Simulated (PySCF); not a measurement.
**Tl₂Br₂: singlet, from a linear X-M-M-X start**

Computed with PySCF 2.14.0. Level: PBE0, basis Tl def2-SVP with ECP60, Br def2-SVP, scalar-relativistic core potentials, no spin–orbit coupling, density fitting.

## Step 1: Starting geometry

4 atoms, charge 0, spin multiplicity 1.

Bond lengths: Tl1–Tl2 2.880 Å, Tl1–Br3 2.580 Å, Tl2–Br4 2.580 Å. Angles: Tl2–Tl1–Br3 180.0°, Tl1–Tl2–Br4 180.0°.

```xyz
4
charge 0 multiplicity 1
Tl    0.0000    0.0000    1.4400
Tl    0.0000    0.0000   -1.4400
Br    0.0000    0.0000    4.0200
Br    0.0000    0.0000   -4.0200
```

## Step 2: First SCF at the start

One driver script runs all steps and calls PySCF; scf.py shows how it sets up the SCF of each step. The optimiser is the driver's own. After this first run the driver tries any further starts and a stability analysis.

File scf.py:

```python
from pyscf import gto, scf, dft
mol = gto.M(atom='''
Tl     0.000000     0.000000     1.440000
Tl     0.000000     0.000000    -1.440000
Br     0.000000     0.000000     4.020000
Br     0.000000     0.000000    -4.020000''',
    basis={'Tl': 'def2-SVP', 'Br': 'def2-SVP'},
    ecp={'Tl': 'def2-SVP'},
    charge=0, spin=0)
mf = dft.RKS(mol, xc='PBE0')
mf.grids.atom_grid = (50, 194)
aux = {'Tl': 'def2-universal-JKFIT', 'Br': 'def2-universal-JKFIT'}
mf = mf.density_fit(auxbasis=aux)
mf.conv_tol = 1e-08
mf.diis_space = 10
mf.max_cycle = 60
mf.init_guess = 'minao'
mf.verbose = 4
mf.kernel()
```

Launch:

```console
$ OMP_NUM_THREADS=2 python axn.py task.json out
```

What wall time should one allow on 2 threads of Arm Neoverse N1, shared host?

About 35 s, with a peak of 0.53 GiB.
